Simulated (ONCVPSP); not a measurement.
# F: generating and testing an ONCV potential

Do these settings give a usable potential? It is generated, then checked for transferability, scattering, ghosts and hardness.

The numbers are computed with ONCVPSP 4.0.1.1 (patched build) (PBE, scalar-relativistic, spin-unpolarised reference atom).

## Step 1: Starting point

Typed settings, in words:

```json
{
  "element": "fluorine (F, Z = 9)",
  "type": "optimised norm-conserving Vanderbilt (ONCV)",
  "frozen core": "[He]",
  "valence charge": "7",
  "reference configuration": "2s2 2p4.75 (charge +0.25)",
  "partial waves": "2s: rc 0.70 bohr, ncon 4, nbas 7, qcut 11.5 1/bohr, 2 projectors, debl 1.6 Ha; 2p: rc 1.80 bohr, ncon 5, nbas 9, qcut 8.3 1/bohr, 1 projector; d scattering state at 0.02 Ha: rc 1.60 bohr, ncon 4, nbas 8, qcut 6.2 1/bohr, 2 projectors, debl 1.5 Ha",
  "local potential": "polynomial inside 0.50 bohr (lpopt 5, dvloc0 0 Ha)",
  "core correction": "Teter function, fcfact 5.5, rcfact 1.45"
}
```

## Step 2: Generating the potential

Contents of F.dat:

```
# ATOM AND REFERENCE CONFIGURATION
# atsym  z   nc   nv     iexc    psfile
  F 9.00    1    2        4      upf
#
#   n    l    f
    1    0    2.00
    2    0    2.00
    2    1    4.75
#
# PSEUDOPOTENTIAL AND OPTIMIZATION
# lmax
    2
#
#   l,   rc,      ep,       ncon, nbas, qcut
    0    0.70    0.00    4    7   11.50
    1    1.80    0.00    5    9    8.30
    2    1.60    0.02    4    8    6.20
#
# LOCAL POTENTIAL
# lloc, lpopt,  rc(5),   dvloc0
    4    5    0.50    0.00
#
# VANDERBILT-KLEINMAN-BYLANDER PROJECTORs
# l, nproj, debl
    0    2    1.60
    1    1    1.40
    2    2    1.50
#
# MODEL CORE CHARGE
# icmod, fcfact, rcfact
    3    5.50    1.45
#
# LOG DERIVATIVE ANALYSIS
# epsh1, epsh2, depsh
   -3.00    5.00    0.02
#
# OUTPUT GRID
# rlmax, drl
    6.00    0.01
#
# TEST CONFIGURATIONS
# ncnf
    4
# nvcnf
#   n    l    f
    2
    2    0    2.00
    2    1    5.00
#
    2
    2    0    2.00
    2    1    4.00
#
    2
    2    0    2.00
    2    1    3.00
#
    2
    2    0    2.00
    2    1    4.50
#
```

On the command line:

```bash
oncvpsp.x < F.dat > F.out
```

What the program wrote to F.out (without the consistency checks and plot data):

```text
ONCVPSP  (Optimized Norm-Conservinng Vanderbilt PSeudopotential)
scalar-relativistic version 4.0.1.1, modified

#   n    l    f        energy (Ha)
    1    0    2.00    -2.4549215E+01
    2    0    2.00    -1.2470951E+00
    2    1    4.75    -5.5289397E-01

Reference configufation results
  iterations    18
  all-electron total energy (Ha)   -9.96244191D+01

Begin loop to  construct optimized pseudo wave functions
and semi-local pseudopoentials for all angular momenta

   Wellstate for l =  0  n =  3
     eigenvalue =   0.3529
     asymptotic potential =   0.8529
     half-point radius =  3.3639

Calculating optimized projector #   1

 for l=   0

    Fraction of norm inside rc  0.274868
    Optimizing pswf for qcut=  11.48 a_B^-1,  ecut=  65.93 Ha
    Residual kinetic energy error=  2.59D-04 Ha

    Energy error per electron        Cutoff
         Ha          eV             Ha
         0.01000     0.27211       41.33
         0.00100     0.02721       56.91
         0.00010     0.00272       98.70
         0.00001     0.00027      216.96

Calculating optimized projector #   2

 for l=   0

    Fraction of norm inside rc  0.041942
    Optimizing pswf for qcut=  11.48 a_B^-1,  ecut=  65.93 Ha
    Residual kinetic energy error=  6.02D-05 Ha

    Energy error per electron        Cutoff
         Ha          eV             Ha
         0.01000     0.27211       26.65
         0.00100     0.02721       45.67
         0.00010     0.00272       61.25
         0.00001     0.00027      275.96

Calculating optimized projector #   1

 for l=   1

    Fraction of norm inside rc  0.886404
    Optimizing pswf for qcut=   8.30 a_B^-1,  ecut=  34.42 Ha
    Residual kinetic energy error=  4.06D-06 Ha

    Energy error per electron        Cutoff
         Ha          eV             Ha
         0.01000     0.27211       20.70
         0.00100     0.02721       25.76
         0.00010     0.00272       29.55
         0.00001     0.00027       33.56

   Wellstate for l =  2  n =  3
     eigenvalue =   0.0200
     asymptotic potential =   0.5200
     half-point radius = 48.8447

   Wellstate for l =  2  n =  4
     eigenvalue =   1.5200
     asymptotic potential =   2.0200
     half-point radius =  3.9375

Calculating optimized projector #   1

 for l=   2

    Fraction of norm inside rc  0.000033
    Optimizing pswf for qcut=   6.20 a_B^-1,  ecut=  19.20 Ha
    Residual kinetic energy error=  5.84D-09 Ha

    Energy error per electron        Cutoff
         Ha          eV             Ha
         0.01000     0.27211        0.01
         0.00100     0.02721        0.12
         0.00010     0.00272        0.55
         0.00001     0.00027        1.96

Calculating optimized projector #   2

 for l=   2

    Fraction of norm inside rc  0.163479
    Optimizing pswf for qcut=   6.20 a_B^-1,  ecut=  19.20 Ha
    Residual kinetic energy error=  1.67D-04 Ha

    Energy error per electron        Cutoff
         Ha          eV             Ha
         0.01000     0.27211        8.98
         0.00100     0.02721       15.10
         0.00010     0.00272       20.35
         0.00001     0.00027       38.15

Construct Vanderbilt / Kleinmman-Bylander projectors

B matrix Hermiticity error, ll=   0
   1   2    8.4521E-05

  Orthonormal projector coefficients  2.2313E+01  7.0243E+00

B matrix Hermiticity error, ll=   2
   1   2    2.9796E-07

  Orthonormal projector coefficients -1.5457E+01 -2.3682E+00

Model core correction analysis
  based on d2Exc/dn_idn_j

d2excae - all-electron derivatives

   -5.621600D-02   -4.864146D-02
   -4.864319D-02   -4.750693D-02

d2excps - pseudofunction derivatives with no core correction

   -5.431141D-02   -5.031830D-02
   -5.031898D-02   -4.735857D-02

rms 2nd derivative error    1.522297E-03

rmatch, rhocmatch    0.3499   12.8206

Teter function model core charge with specified parameters

d2excps - pseudofunction derivatives with core correction

   -5.356571D-02   -4.992449D-02
   -4.992515D-02   -4.724531D-02

rms 2nd derivative error    1.611064E-03

Pseudoatom total energy  -23.403883

Diagnostic tests using Vanderbilt-Kleinman-Bylander pseudopotentials
  1 or more projectors used as specified by nproj input data

   l    rcore       rmatch      e in        delta e   norm test  slope test

   0   0.7004018   0.7216675  -1.2470951  -0.0000298   1.0000637   0.9999306
   0   0.7004018   0.7216675   0.3529049   0.0000351   1.0002470   1.0002470

   1   1.8023046   1.8570265  -0.5528940  -0.0000007   0.9999979   1.0000023

   2   1.6086685   1.6575111   0.0200000   0.0000044   1.0000360   1.0000360
   2   1.6086685   1.6575111   1.5200000   0.0000108   1.0001883   1.0001883

 Testing for bound ghosts
   n   l    E NL Schr. Eq   E Basis Diag.   E Cutoff

   1   0       -1.247125       -1.137248    379.83

   2   1       -0.552895       -0.552693     93.27

 Testing for highly-localized positive-energy ghosts
       l    <radius>/rc     E Basis Diag.   E Cutoff

       2        0.461681        2.448279    131.62  WARNING - GHOST(+)

Test configuration 0

   n   l     f        eae           eps        diff
   1   0  2.0000  -24.54921531
   2   0  2.0000   -1.24709510   -1.24712492   -2.98D-05
   2   1  4.7500   -0.55289397   -0.55289467   -6.99D-07

    Total energies and differences
      AE_ref= -9.96244191D+01  AE_tst= -9.96244191D+01  dif=  0.00D+00
      PS_ref= -2.34038833D+01  PS_tst= -2.34038833D+01  dif=  2.84D-14
      PSP excitation error= -2.84D-14

Test configuration 1

   n   l     f        eae           eps        diff
   1   0  2.0000  -24.37853201
   2   0  2.0000   -1.09878951   -1.09791840    8.71D-04
   2   1  5.0000   -0.40834358   -0.40862864   -2.85D-04

    Total energies and differences
      AE_ref= -9.96244191D+01  AE_tst= -9.97443626D+01  dif= -1.20D-01
      PS_ref= -2.34038833D+01  PS_tst= -2.35238805D+01  dif= -1.20D-01
      PSP excitation error=  5.36D-05

Test configuration 2

   n   l     f        eae           eps        diff
   1   0  2.0000  -25.14104769
   2   0  2.0000   -1.74146106   -1.74312385   -1.66D-03
   2   1  4.0000   -1.04032161   -1.03582053    4.50D-03

    Total energies and differences
      AE_ref= -9.96244191D+01  AE_tst= -9.90317940D+01  dif=  5.93D-01
      PS_ref= -2.34038833D+01  PS_tst= -2.28124864D+01  dif=  5.91D-01
      PSP excitation error=  1.23D-03

Test configuration 3

   n   l     f        eae           eps        diff
   1   0  2.0000  -26.10145694
   2   0  2.0000   -2.49865894   -2.49553428    3.12D-03
   2   1  3.0000   -1.80083139   -1.77521372    2.56D-02

    Total energies and differences
      AE_ref= -9.96244191D+01  AE_tst= -9.76211871D+01  dif=  2.00D+00
      PS_ref= -2.34038833D+01  PS_tst= -2.14150371D+01  dif=  1.99D+00
      PSP excitation error=  1.44D-02

Test configuration 4

   n   l     f        eae           eps        diff
   1   0  2.0000  -24.73357002
   2   0  2.0000   -1.40406893   -1.40489880   -8.30D-04
   2   1  4.5000   -0.70677430   -0.70599729    7.77D-04

    Total energies and differences
      AE_ref= -9.96244191D+01  AE_tst= -9.94671589D+01  dif=  1.57D-01
      PS_ref= -2.34038833D+01  PS_tst= -2.32466974D+01  dif=  1.57D-01
      PSP excitation error=  7.42D-05
```

It took 3.8 s on 1 thread of Neoverse-N1, shared host.

Partial waves on a coarse radial grid (AE all-electron, PS pseudo):

| r (bohr) | 2s AE | 2s PS | 2p AE | 2p PS |
| --- | --- | --- | --- | --- |
| 0.090 | -0.4554 | 0.0830 | 0.1196 | 0.0377 |
| 0.180 | -0.2524 | 0.1977 | 0.3335 | 0.1443 |
| 0.270 | 0.1095 | 0.3544 | 0.5368 | 0.3017 |
| 0.360 | 0.4486 | 0.5417 | 0.6968 | 0.4844 |
| 0.450 | 0.7096 | 0.7314 | 0.8096 | 0.6647 |
| 0.540 | 0.8849 | 0.8872 | 0.8793 | 0.8182 |
| 0.630 | 0.9857 | 0.9857 | 0.9134 | 0.9287 |
| 0.720 | 1.0278 | 1.0277 | 0.9202 | 0.9893 |
| 0.810 | 1.0270 | 1.0269 | 0.9070 | 1.0024 |
| 0.900 | 0.9967 | 0.9966 | 0.8801 | 0.9772 |
| 0.990 | 0.9472 | 0.9471 | 0.8440 | 0.9262 |
| 1.080 | 0.8863 | 0.8862 | 0.8024 | 0.8619 |
| 1.170 | 0.8196 | 0.8195 | 0.7576 | 0.7947 |
| 1.260 | 0.7510 | 0.7509 | 0.7116 | 0.7310 |
| 1.350 | 0.6831 | 0.6831 | 0.6656 | 0.6739 |
| 1.440 | 0.6178 | 0.6177 | 0.6205 | 0.6232 |
| 1.530 | 0.5560 | 0.5560 | 0.5769 | 0.5775 |
| 1.620 | 0.4985 | 0.4984 | 0.5352 | 0.5353 |
| 1.710 | 0.4454 | 0.4454 | 0.4956 | 0.4956 |
| 1.800 | 0.3969 | 0.3969 | 0.4583 | 0.4583 |
| 1.890 | 0.3529 | 0.3529 | 0.4232 | 0.4232 |
| 1.980 | 0.3131 | 0.3131 | 0.3905 | 0.3905 |
| 2.070 | 0.2774 | 0.2773 | 0.3600 | 0.3600 |
| 2.160 | 0.2453 | 0.2453 | 0.3316 | 0.3316 |
| 2.250 | 0.2167 | 0.2167 | 0.3052 | 0.3052 |
| 2.340 | 0.1913 | 0.1913 | 0.2809 | 0.2809 |

Densities times 4π (e/bohr³); a dash where the program caps the true core:

| r (bohr) | pseudo valence | true core | model core |
| --- | --- | --- | --- |
| 0.090 | 2.536 | – | 63.81 |
| 0.270 | 9.376 | 48.94 | 28.05 |
| 0.450 | 15.65 | 2.471 | 4.606 |
| 0.630 | 15.22 | 0.1357 | 0.1486 |
| 0.810 | 10.49 | 0.007842 | 0.00111 |
| 0.990 | 5.989 | 0.0004704 | 2.902e-05 |
| 1.170 | 3.173 | 2.925e-05 | 3.871e-05 |
| 1.350 | 1.696 | 1.861e-06 | 6.442e-06 |
| 1.530 | 0.941 | 1.192e-07 | 0 |
| 1.710 | 0.5347 | 0 | 0 |
| 1.890 | 0.3079 | 0 | 0 |
| 2.070 | 0.1795 | 0 | 0 |
| 2.250 | 0.106 | 0 | 0 |

## Step 3: The configuration tests of the same run

Excitation and ionisation energies from 2s2 2p4.75, with the error of the potential.

```tsv
valence configuration	charge	ΔE all-electron (eV)	error AE − PS (meV)
2s2 2p5	0	-3.264	+1.5
2s2 2p4	+1	16.126	+33
2s2 2p3	+2	54.511	+392
2s2 2p4.5	+0.5	4.279	+2.0
```

## Step 4: Logarithmic derivatives

Taken from the files of the generation run. The phase is arctan(r·R′/R) of the radial function R, unwrapped, with energies in Ha. A pole is an energy at which the radial function vanishes at the test radius. The pseudo phase is shifted by a multiple of π to meet the all-electron one at the reference energy. Levels narrower than the energy grid can be missing from the poles. The last column is the largest difference on the grid between −0.5 and +0.5 Ha.

| channel | radius (bohr) | reference (Ha) | poles AE | poles PS | window around the reference with phases within 0.05 rad (Ha) | largest difference near zero (rad) |
| --- | --- | --- | --- | --- | --- | --- |
| s | 0.71 | -1.25 | none | none | the whole range | 0.000 |
| p | 1.82 | -0.55 | -0.27, 4.32 | -0.27, 4.92 | below 0.6 | 0.021 |
| d | 1.63 | 0.02 | 3.97 | 2.46, 4.17 | below 2.4 | 0.000 |

Phases (rad) along the scan:

```
E (Ha)    p AE    p PS    s AE    s PS
 -2.98   1.265   1.266  -0.213  -0.214
 -2.54   1.226   1.226  -0.345  -0.345
 -2.10   1.165   1.167  -0.470  -0.470
 -1.66   1.058   1.061  -0.587  -0.587
 -1.22   0.789   0.795  -0.692  -0.692
 -0.78  -0.452  -0.446  -0.787  -0.787
 -0.34  -1.509  -1.508  -0.871  -0.871
  0.10  -1.810  -1.798  -0.944  -0.944
  0.54  -2.072  -2.033  -1.009  -1.009
  0.98  -2.553  -2.414  -1.066  -1.066
  1.42  -3.478  -3.186  -1.117  -1.117
  1.86  -4.109  -3.927  -1.162  -1.162
  2.30  -4.370  -4.267  -1.202  -1.202
  2.74  -4.501  -4.430  -1.238  -1.238
  3.18  -4.583  -4.526  -1.270  -1.270
  3.62  -4.641  -4.590  -1.299  -1.299
  4.06  -4.687  -4.638  -1.325  -1.325
  4.50  -4.729  -4.678  -1.350  -1.350
  4.94  -4.769  -4.714  -1.372  -1.372
```

## Step 5: Convergence and ghost test

Read off the output, the cutoffs (Ha) at which the residual kinetic energy of the hardest occupied pseudo-wave falls to 1 and 0.1 mHa per electron: 57 Ha and 99 Ha.

The program's own ghost test: no bound ghost flagged; GHOST(+) flagged for d at 66.6 eV.

Cutoff (Ha) at which the first wave of each channel reaches a given error (Ha per electron):

| error | s | p | d |
| --- | --- | --- | --- |
| 1.0e-02 | 41.3 | 20.7 | 0.0 |
| 3.2e-03 | 49.5 | 23.3 | 0.1 |
| 1.0e-03 | 56.9 | 25.8 | 0.1 |
| 3.2e-04 | 64.5 | 27.9 | 0.3 |
| 1.0e-04 | 98.7 | 29.5 | 0.6 |
| 3.2e-05 | 181.7 | 31.3 | 1.0 |
| 1.0e-05 | 217.0 | 33.6 | 2.0 |

## Step 6: Summary of results

| quantity | value |
| --- | --- |
| cutoffs for 1 and 0.1 mHa per electron, occupied waves | 57 Ha and 99 Ha |
| bound ghosts | none found |
| GHOST(+) flags | d at 67 eV |
| largest test error (AE − PS) | +392 meV, for 2s2 2p3 |
| largest phase difference near zero energy, channels read | 0.021 rad |
| rms error of d²Exc/dn², without and with the model core | 1.52 and 1.61 mHa |

**Reading.** The worst unpolarised test, 2s2 2p3, is off by 392 meV on 54.5 eV; by total energies transferability rates as poor. That test lies far up in energy; among those under 40 eV, nearer to bonding, the largest error is 33 meV. It counts as hard, with 57 Ha needed at the looser tolerance. At the looser tolerance the 2s wave is the slowest; 2p needs 26 Ha. It is free of bound ghosts as far as tested. The program also flags highly localised states, GHOST(+) (d). All of this concerns the isolated atom, not yet a solid.
